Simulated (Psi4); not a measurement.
**wB97M-V/def2-SVPD run of CHBrClF (bromochlorofluoromethane)**

What is the energy change on altering one bond length of CHBrClF (bromochlorofluoromethane) at wB97M-V/def2-SVPD? 

The calculation is run with Psi4 1.11.

2 further runs of the same task are left out: 1 that didn't finish, 1 set aside as unsound or not needed.

**1. The structure to begin with**

CHBrClF has 5 atoms, charge 0, and is taken as a singlet. SMILES: `FC(Cl)Br`. The shape is that of a PBE0-D4/def2-TZVP optimisation.

Bond lengths: F1–C2 1.339 Å, C2–Cl3 1.753 Å, C2–Br4 1.934 Å, C2–H5 1.087 Å. Angles: F1–C2–Cl3 109.8°, F1–C2–Br4 109.3°, Cl3–C2–Br4 111.8°, F1–C2–H5 109.9°, Cl3–C2–H5 108.8°, Br4–C2–H5 107.2°.

**2. A single-point energy at wB97M-V/def2-SVPD**

File input.json:

```json
{
  "schema_name": "qcschema_input",
  "schema_version": 1,
  "molecule": {
    "schema_name": "qcschema_molecule",
    "schema_version": 2,
    "symbols": ["F", "C", "Cl", "Br", "H"],
    "geometry": [-0.88609258, 0.31539529, 2.44284896, 0.09373042, 0.19615357, 0.11281665, 2.63824664, -1.92430811, 0.07332137, -2.52032773, -0.77667744, -2.24877409, 0.76874059, 2.05016387, -0.45825859],
    "molecular_charge": 0,
    "molecular_multiplicity": 1,
    "fix_symmetry": "c1"
  },
  "driver": "energy",
  "model": {
    "method": "wb97m-v",
    "basis": "def2-SVPD"
  },
  "keywords": {
    "puream": true,
    "e_convergence": 1e-09,
    "d_convergence": 1e-08,
    "scf_type": "pk",
    "dft_radial_points": 99,
    "dft_spherical_points": 590
  }
}
```

Launch:

```console
$ psi4 --qcschema input.json -n 1 --memory 1600MB
```

stdout:

```text
[...]
  Running in c1 symmetry.
[...]
  Nuclear repulsion =  323.077509794036359
[...]
  Multiplicity = 1
[...]
  Nalpha       = 34
  Nbeta        = 34
[...]
    Number of basis functions: 119
[...]
   @RKS iter   1: -3171.84371050608752   -1.28736e+00   1.11149e-02 DIIS/ADIIS
[...]
   @RKS iter  12: -3172.14724970847692   -6.36646e-12   5.37608e-09 DIIS
[...]
    Orbital Energies [Eh]
    ---------------------
    Doubly Occupied:
       1A   -483.479063     2A   -101.887081     3A    -62.811206
       4A    -56.516667     5A    -56.513136     6A    -56.513081
       7A    -24.970837     8A    -10.568240     9A     -9.684752
      10A     -8.918294    11A     -7.397200    12A     -7.387503
      13A     -7.387283    14A     -6.709061    15A     -6.695364
      16A     -6.695166    17A     -2.789879    18A     -2.786010
      19A     -2.785856    20A     -2.775238    21A     -2.775236
      22A     -1.392524    23A     -1.028044    24A     -0.937496
      25A     -0.797710    26A     -0.689093    27A     -0.646578
      28A     -0.638501    29A     -0.527516    30A     -0.507485
      31A     -0.456456    32A     -0.434094    33A     -0.411963
      34A     -0.403640
[...]
  @RKS Final Energy: -3172.14724970847692
   => Energetics <=
    Nuclear Repulsion Energy =            323.0775097940363594
    One-Electron Energy =               -5050.6869662028402672
    Two-Electron Energy =                1661.7813669984750504
    DFT Exchange-Correlation Energy =    -106.5989783625693264
    Empirical Dispersion Energy =           0.0000000000000000
    VV10 Nonlocal Energy =                  0.2798180644204390
    Total Energy =                      -3172.1472497084769202
[...]
 Multipole Moments:
 ------------------------------------------------------------------------------------
     Multipole            Electronic (a.u.)      Nuclear  (a.u.)        Total (a.u.)
 ------------------------------------------------------------------------------------
 L = 1.  Multiply by 2.5417464519 to convert [e a0] to [Debye]
 Dipole X            :         -6.4869414            6.6619543            0.1750129
 Dipole Y            :         -0.8631345            1.2483283            0.3851938
 Dipole Z            :         -4.4368177            4.2187733           -0.2180444
 Magnitude           :                                                    0.4759697
[...]
```

The result, in JSON:

```text
{
 "driver": "energy",
 "model": {
  "method": "wb97m-v",
  "basis": "def2-SVPD"
 },
 "success": true,
 "return_result": -3172.147249708477,
 "properties": {
  "calcinfo_nbasis": 119,
  "calcinfo_nmo": 119,
  "calcinfo_nalpha": 34,
  "calcinfo_nbeta": 34,
  "calcinfo_natom": 5,
  "nuclear_repulsion_energy": 323.07750979403636,
  "return_energy": -3172.147249708477,
  "scf_one_electron_energy": -5050.68696620284,
  "scf_two_electron_energy": 1661.781366998475,
  "scf_vv10_energy": 0.279818064420439,
  "scf_xc_energy": -106.59897836256933,
  "scf_dipole_moment": [0.17501292541227365, 0.3851938347794339, -0.21804442627266152],
  "scf_total_energy": -3172.147249708477,
  "scf_iterations": 12
 }
}
```

Wall time 1.7 min (1 thread of Intel Xeon Platinum 8375C at 2.90GHz (Ice Lake), shared host); peak memory 0.92 GiB.

**3. The distorted shape at the same level**

File input.dat:

```
memory 1.6 GB

molecule system {
  F
  C 1 1.339072
  Cl 2 1.752885 1 109.79054
  Br 2 1.933982 1 109.30413 3 122.96957
  H 2 1.413 1 109.92038 3 -119.6336
  units angstrom
  symmetry c1
  no_reorient
  no_com
}

set {
  puream true
  e_convergence 1e-09
  d_convergence 1e-08
  scf_type pk
  dft_radial_points 99
  dft_spherical_points 590
}

E, wfn = energy("wb97m-v/def2-SVPD", return_wfn=True)
```

Launch:

```console
$ psi4 -i input.dat -o output.dat -n 1
```

output.dat:

```text
[...]
  Running in c1 symmetry.
[...]
  Nuclear repulsion =  321.138557931067680
[...]
  Multiplicity = 1
[...]
  Nalpha       = 34
  Nbeta        = 34
[...]
    Number of basis functions: 119
[...]
   @RKS iter   1: -3171.78942590683209   -1.37420e+00   1.12286e-02 DIIS/ADIIS
[...]
   @RKS iter  12: -3172.11067584823513   -1.45519e-11   7.16869e-09 DIIS
[...]
    Orbital Energies [Eh]
    ---------------------
    Doubly Occupied:
       1A   -483.480200     2A   -101.888891     3A    -62.812276
       4A    -56.517789     5A    -56.514183     6A    -56.514131
       7A    -24.975236     8A    -10.588463     9A     -9.686385
      10A     -8.919337    11A     -7.398925    12A     -7.389078
      13A     -7.388906    14A     -6.710261    15A     -6.696313
      16A     -6.696125    17A     -2.791031    18A     -2.787096
      19A     -2.786950    20A     -2.776142    21A     -2.776140
      22A     -1.394964    23A     -1.025309    24A     -0.936757
      25A     -0.780836    26A     -0.657293    27A     -0.647727
      28A     -0.639751    29A     -0.512495    30A     -0.507609
      31A     -0.456984    32A     -0.426496    33A     -0.406954
      34A     -0.402619
[...]
  @RKS Final Energy: -3172.11067584823513
   => Energetics <=
    Nuclear Repulsion Energy =            321.1385579310676803
    One-Electron Energy =               -5046.8350187340547564
    Two-Electron Energy =                1659.8303423989432304
    DFT Exchange-Correlation Energy =    -106.5241625896471049
    Empirical Dispersion Energy =           0.0000000000000000
    VV10 Nonlocal Energy =                  0.2796051454549931
    Total Energy =                      -3172.1106758482351324
[...]
 Multipole Moments:
 ------------------------------------------------------------------------------------
     Multipole            Electronic (a.u.)      Nuclear  (a.u.)        Total (a.u.)
 ------------------------------------------------------------------------------------
 L = 1.  Multiply by 2.5417464519 to convert [e a0] to [Debye]
 Dipole X            :          5.9962563           -6.3176065           -0.3213502
 Dipole Y            :          5.0670712           -4.8748417            0.1922295
 Dipole Z            :          1.5015221           -1.2525357            0.2489865
 Magnitude           :                                                    0.4496803
[...]
```

Run time: 98 s. Hardware: 1 thread of Intel Xeon Platinum 8375C at 2.90GHz (Ice Lake), shared host; peak memory 0.92 GiB.

**4. Outcome**

At wB97M-V/def2-SVPD:

```
                                                         quantity           value
                                        first shape: total energy  -3172.14725 Eh
                                       first shape: dipole moment          1.21 D
                                         first shape: HOMO energy       -10.98 eV
                                         first shape: LUMO energy         0.67 eV
                                       first shape: HOMO–LUMO gap        11.65 eV
                                    distorted shape: total energy  -3172.11068 Eh
                                   distorted shape: dipole moment          1.14 D
                                     distorted shape: HOMO energy       -10.96 eV
                                     distorted shape: LUMO energy         0.44 eV
                                   distorted shape: HOMO–LUMO gap        11.39 eV
energy change with the C2–H5 bond stretched from 1.087 to 1.413 Å        0.995 eV
```

What this shows: With the C2–H5 bond stretched from 1.087 to 1.413 Å the energy rises by 1.00 eV (23.0 kcal/mol). The first shape isn't relaxed at this level, so the change isn't measured from a minimum.
